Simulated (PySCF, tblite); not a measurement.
# C₃H₉BrSi₃: geometry, infrared bands and NMR shifts

What infrared bands and NMR shifts should C₃H₉BrSi₃ (`[SiH3]C1([SiH3])[SiH2]C=C1Br`) show?

Computed with tblite 0.8.0 and PySCF 2.14.0, with density-fitted response routines of our own, on a single molecule in the gas phase. Atoms are numbered from 0 throughout.

**1. The molecule as given**

16 atoms, charge 0, multiplicity 1; geometry from: force field or distance geometry start.

Bonds of the start (Å): Si0–C1 1.96, C1–Si2 1.98, C1–Si3 1.91, Si3–C4 1.87, C4–C5 1.36, C5–Br6 1.96, C5–C1 1.57, Si0–H7 1.49, Si0–H8 1.48, Si0–H9 1.47, Si2–H10 1.49, Si2–H11 1.47, Si2–H12 1.48, Si3–H13 1.47, Si3–H14 1.48, C4–H15 1.09.

**2. Optimising the geometry with GFN2-xTB**

What the job is given:

```
{"job": {"kind": "relax", "xc": "GFN2-xTB", "basis": "xTB"}, "charge": 0, "multiplicity": 1}
Si     0.164200     1.875000    -0.749400
C      0.061500     0.035800    -0.079000
Si     1.399500    -1.146400    -0.931000
Si    -1.698600    -0.688500     0.022900
C     -1.096300    -0.558800     1.785700
C      0.120900    -0.041200     1.491100
Br     1.552400     0.469600     2.722100
H     -0.805200     2.755600    -0.032000
H     -0.181100     1.879400    -2.192500
H      1.519500     2.427800    -0.577300
H      1.084400    -1.234600    -2.387000
H      2.756100    -0.598500    -0.766000
H      1.334200    -2.509700    -0.350000
H     -2.800500     0.239700    -0.284600
H     -1.851700    -2.090400    -0.423800
H     -1.566900    -0.806000     2.739200
```

Started as:

```
> OMP_NUM_THREADS=1 python probes_run.py task.json out
```

This one command runs all jobs of the session in turn.

The program printed:

```text
step      E/eV     max force
  0    -549.96091    1.943
  1    -550.08467    1.047
  2    -550.17722    0.806
  3    -550.21433    0.604
  4    -550.24353    0.713
  5    -550.26566    0.480
  6    -550.28089    0.395
  7    -550.29395    0.344
  8    -550.30652    0.368
  9    -550.31770    0.325
 10    -550.32497    0.232
 11    -550.32986    0.204
 12    -550.33312    0.135
 13    -550.33553    0.109
 14    -550.33777    0.119
 15    -550.34005    0.151
 16    -550.34200    0.125
 17    -550.34323    0.104
 18    -550.34389    0.053
 19    -550.34428    0.053
 20    -550.34462    0.056
 21    -550.34502    0.057
 22    -550.34547    0.053
 23    -550.34596    0.065
 24    -550.34649    0.081
 25    -550.34713    0.087
 26    -550.34785    0.066
 27    -550.34844    0.056
 28    -550.34874    0.031
 29    -550.34885    0.023
 30    -550.34894    0.023
 31    -550.34907    0.032
 32    -550.34923    0.033
 33    -550.34935    0.018
 34    -550.34941    0.014
 35    -550.34943    0.012
 36    -550.34944    0.011
 37    -550.34945    0.008
```

Relaxation path: (not every step is listed)

| step | energy from step 0 (eV) | largest force (eV/Å) |
| --- | --- | --- |
| 0 | 0.0000 | 1.9433 |
| 1 | -0.1238 | 1.0466 |
| 2 | -0.2163 | 0.8056 |
| 3 | -0.2534 | 0.6043 |
| 4 | -0.2826 | 0.7125 |
| 5 | -0.3048 | 0.4799 |
| 6 | -0.3200 | 0.3948 |
| 7 | -0.3330 | 0.3437 |
| 8 | -0.3456 | 0.3677 |
| 10 | -0.3641 | 0.2320 |
| 12 | -0.3722 | 0.1353 |
| 14 | -0.3769 | 0.1193 |
| 16 | -0.3811 | 0.1252 |
| 18 | -0.3830 | 0.0534 |
| 20 | -0.3837 | 0.0563 |
| 22 | -0.3846 | 0.0525 |
| 24 | -0.3856 | 0.0813 |
| 26 | -0.3869 | 0.0664 |
| 28 | -0.3878 | 0.0307 |
| 30 | -0.3880 | 0.0234 |
| 32 | -0.3883 | 0.0328 |
| 33 | -0.3884 | 0.0177 |
| 34 | -0.3885 | 0.0143 |
| 35 | -0.3885 | 0.0116 |
| 36 | -0.3885 | 0.0114 |
| 37 | -0.3885 | 0.0081 |

Distances of close pairs at the start and the end, largest changes first:

```
   bond  before (Å)  after (Å)  change (Å)
  C1–C5       1.573      1.486      -0.087
 C1–Si2       1.978      1.905      -0.074
 Si0–C1       1.960      1.905      -0.056
 C5–Br6       1.956      1.901      -0.054
 C1–Si3       1.906      1.952      +0.046
Si2–H10       1.492      1.463      -0.029
 Si0–H7       1.493      1.466      -0.027
 Si0–H8       1.484      1.463      -0.021
```

The end geometry stands in the next job.

**3. Infrared spectrum with GFN2-xTB**

What the job is given:

```
{"job": {"kind": "ir", "xc": "GFN2-xTB", "basis": "xTB"}, "charge": 0, "multiplicity": 1}
Si     0.190985     1.829701    -0.717019
C      0.050283     0.028244    -0.115008
Si     1.380149    -1.090346    -0.894693
Si    -1.748707    -0.713606     0.035297
C     -1.099900    -0.556754     1.793584
C      0.062891    -0.057042     1.368940
Br     1.547739     0.483838     2.426270
H     -0.765701     2.653228     0.029206
H     -0.132034     1.849389    -2.143723
H      1.542381     2.342977    -0.492727
H      1.100445    -1.182408    -2.327749
H      2.715120    -0.536033    -0.669474
H      1.300894    -2.418370    -0.277894
H     -2.831385     0.186225    -0.347785
H     -1.913523    -2.066325    -0.485848
H     -1.407236    -0.743774     2.807212
```

The program printed:

```text
mode    cm-1     km/mol
  1      68.2      0.37
  2     106.6      0.34
  3     122.7      0.01
  4     128.0      0.18
  5     131.1      0.10
  6     154.5      0.02
  7     170.2      0.11
  8     269.2      0.83
  9     308.4      2.93
 10     422.7      1.62
 11     437.1      0.32
 12     457.4     36.48
 13     494.2      0.33
 14     506.6     27.32
 15     508.5     27.24
 16     535.7      0.26
 17     547.5     55.14
 18     587.4    122.90
 19     647.9     24.88
 20     749.0    124.33
 21     751.4    106.13
 22     763.0     31.49
 23     765.8     88.72
 24     776.6    309.29
 25     778.9    556.05
 26     788.8     75.49
 27     802.5    292.69
 28     803.6    338.73
 29     873.9    222.58
 30     899.9    146.26
 31    1075.6    123.86
 32    1169.8    118.87
 33    1557.3    147.94
 34    2236.7    191.51
 35    2244.7    198.58
 36    2260.0      1.20
 37    2270.3     27.72
 38    2275.6    651.67
 39    2278.1    369.90
 40    2293.1    542.94
 41    2303.2    343.24
 42    3105.6     23.04
```

The strongest bands and the atoms that carry them (share of the mass-weighted mode):

```csv
cm⁻¹,km/mol,atoms
777,309.3,"H8 27 %, H10 26 %, H11 11 %, H9 10 %"
779,556.0,"H12 18 %, H10 18 %, H7 17 %, H8 17 %"
802,292.7,"H9 15 %, H11 15 %, H7 14 %, H12 14 %"
804,338.7,"H12 22 %, H7 22 %, H11 22 %, H9 21 %"
2276,651.7,"H8 50 %, H10 46 %"
2278,369.9,"H9 49 %, H11 46 %"
2293,542.9,"H13 47 %, H14 45 %"
2303,343.2,"H14 49 %, H13 47 %"
```

**4. Nuclear shieldings: PBE0/pcSseg-1**

Same as in step 3 but for these lines:

```diff
@@ -1,2 +1,2 @@
-{"job": {"kind": "ir", "xc": "GFN2-xTB", "basis": "xTB"}, "charge": 0, "multiplicity": 1}
+{"job": {"kind": "nmr", "xc": "PBE0", "basis": "pcSseg-1"}, "charge": 0, "multiplicity": 1}
 Si     0.190985     1.829701    -0.717019
```

With the program's defaults for keys left out, this is: GIAO PBE0/pcSseg-1 NMR shielding, non-relativistic, gas phase.

The program printed:

```text
coarse grid: 64360 points
cycle   1  E = -3561.1350710120  dE = -5.648e-01  |g| = 8.009e-01  |ddm| = 3.955e+00
cycle   2  E = -3561.0977117965  dE =  3.736e-02  |g| = 6.697e-01  |ddm| = 9.121e-01
cycle   3  E = -3561.1715898047  dE = -7.388e-02  |g| = 2.509e-01  |ddm| = 8.152e-01
cycle   4  E = -3561.1879923000  dE = -1.640e-02  |g| = 5.152e-02  |ddm| = 3.078e-01
cycle   5  E = -3561.1884860594  dE = -4.938e-04  |g| = 2.442e-02  |ddm| = 7.526e-02
cycle   6  E = -3561.1886402994  dE = -1.542e-04  |g| = 4.397e-03  |ddm| = 2.933e-02
cycle   7  E = -3561.1886451064  dE = -4.807e-06  |g| = 1.866e-03  |ddm| = 7.444e-03
final grid: 130824 points
cycle   8  E = -3561.1886704720  dE =  9.296e-07  |g| = 2.719e-03  |ddm| = 5.070e-03
cycle   9  E = -3561.1886679079  dE =  2.564e-06  |g| = 4.196e-03  |ddm| = 7.324e-03
cycle  10  E = -3561.1886722357  dE = -4.328e-06  |g| = 3.569e-04  |ddm| = 4.518e-03
cycle  11  E = -3561.1886722697  dE = -3.398e-08  |g| = 4.951e-05  |ddm| = 4.106e-04
cycle  12  E = -3561.1886722704  dE = -6.703e-10  |g| = 8.625e-06  |ddm| = 6.666e-05
converged SCF energy = -3561.1886722704

GIAO shielding tensors (ppm)
atom      isotropic    diamagn.    paramagn.     s11        s22        s33       span
  0 Si     411.631     880.257    -468.626    363.915    402.514    468.465    104.549
  1 C      163.197     258.809     -95.611    142.552    145.275    201.765     59.213
  2 Si     411.585     880.257    -468.672    363.866    402.481    468.410    104.544
  3 Si     396.188     880.435    -484.247    353.346    413.098    422.120     68.774
  4 C       55.051     255.212    -200.161    -41.296     70.748    135.701    176.997
  5 C       19.027     259.322    -240.295    -86.473     49.231     94.324    180.797
  6 Br    1889.964    3123.035   -1233.071   1291.390   1588.909   2789.594   1498.204
  7 H       27.696      29.374      -1.678     24.662     25.488     32.937      8.275
  8 H       27.697      29.631      -1.934     24.298     25.402     33.392      9.093
  9 H       27.324      29.364      -2.040     23.785     26.455     31.732      7.947
 10 H       27.696      29.632      -1.936     24.298     25.399     33.390      9.093
 11 H       27.324      29.364      -2.040     23.787     26.451     31.734      7.947
 12 H       27.695      29.374      -1.679     24.664     25.488     32.933      8.269
 13 H       26.886      29.185      -2.300     23.411     25.335     31.912      8.501
 14 H       26.886      29.186      -2.300     23.410     25.335     31.913      8.503
 15 H       25.884      31.968      -6.083     23.675     23.809     30.170      6.495
```

Wall time 41 s (1 thread of Intel Xeon Platinum 8488C, shared host); peak memory 0.87 GiB.

The references, computed at this level on geometries of the same kind, shield at (ppm): 1H TMS 31.72, 13C TMS 186.9, 29Si TMS 349.2, 79Br HBr 2622. Their shielding less the atom's gives the shift. The references are single molecules in the gas phase. Atoms listed in one row are averaged.

| atoms | environment | σ (ppm) | δ (ppm) | δ scaled to CDCl3 |
| --- | --- | --- | --- | --- |
| C5 | fully substituted alkene carbon | 19.0 | 167.9 | 147.1 |
| C4 | alkene CH | 55.1 | 131.9 | 126.8 |
| C1 | allylic fully substituted sp3 carbon bonded to 3 Si | 163.2 | 23.7 | 21.2 |
| H15 | hydrogen on an alkene CH | 25.88 | 5.83 | 5.60 |
| H13, H14 | hydrogen on a silicon bonded to 2 C, in a 4-membered ring | 26.89 | 4.83 | – |
| H7, H8, H9, H10, H11, H12 | hydrogen on a silicon bonded to C | 27.57 | 4.14 | – |
| Si3 | silicon bonded to 2 C, 2 H, in a 4-membered ring | 396.2 | -47.0 | – |
| Si0, Si2 | silicon bonded to C, 3 H | 411.6 | -62.5 | – |
| Br6 | bromine bonded to C | 1890 | 732 | – |

The scaled column applies a straight-line fit of computed shieldings to shifts measured in CDCl3, with any fitted terms for Cl, Br or S neighbours (root-mean-square error 0.16 ppm for H, 1.9 ppm for C).

The run also stored atomic charges by several schemes (e):

```
   atoms  Mulliken    IAO  Hirshfeld  ESP fit
Si0, Si2      0.55   0.59       0.28     0.33
      C1     -1.01  -0.74      -0.23    -0.28
     Si3      0.74   0.77       0.36     0.48
      C4     -0.23  -0.46      -0.17    -0.29
      C5     -0.08  -0.04       0.00    -0.15
     Br6     -0.08   0.00       0.01     0.01
```

Mayer bond orders: Si0–C1 0.83, C1–Si2 0.83, C1–Si3 0.81, Si3–C4 0.92, C4–C5 1.74, C5–Br6 1.03, C5–C1 0.94.

Ring of atoms C1, Si3, C4, C5: NICS(0) -2.2, NICS(1) -2.0, NICS(1)zz 3.1 ppm (means of both faces).

**5. Results**

| quantity | value |
| --- | --- |
| strongest single infrared mode (GFN2-xTB) | 2276 cm⁻¹, 652 km/mol |
| zero-point energy (GFN2-xTB) | 57.8 kcal/mol |
| 13C shifts against TMS (PBE0/pcSseg-1) | 167.9, 131.9, 23.7 ppm |
| 1H shifts against TMS (PBE0/pcSseg-1, means over atoms taken as alike) | 5.83, 4.83, 4.14 ppm |
| 29Si shifts against TMS (PBE0/pcSseg-1, means over atoms taken as alike) | -47.0, -62.5 ppm |
| 79Br shifts against HBr (PBE0/pcSseg-1) | 732 ppm |

**Reading.** Relaxing lowered the energy by 0.389 eV in 37 steps; the close pair that moved most is C1–C5, from 1.573 to 1.486 Å. All 42 modes are real, so the xTB geometry is a minimum. GFN2-xTB is a fitted tight-binding method: band positions and strengths are rough. Its intensities can rank the bands wrongly. C5 stands next to heavy halogen, whose spin-orbit shielding this run leaves out, so the computed shift lies too far downfield, most of all for carbon beside Br or I. The most deshielded hydrogen is H15 (hydrogen on an alkene CH), at 5.83 ppm: attached to an sp2 carbon and in the plane of the double bond. At PBE0/pcSseg-1: Shielding is most anisotropic at Br6 (span 1498 ppm, paramagnetic term -1233 ppm). Spin-orbit coupling is left out, which matters for shieldings and couplings at and beside the heavy atoms.
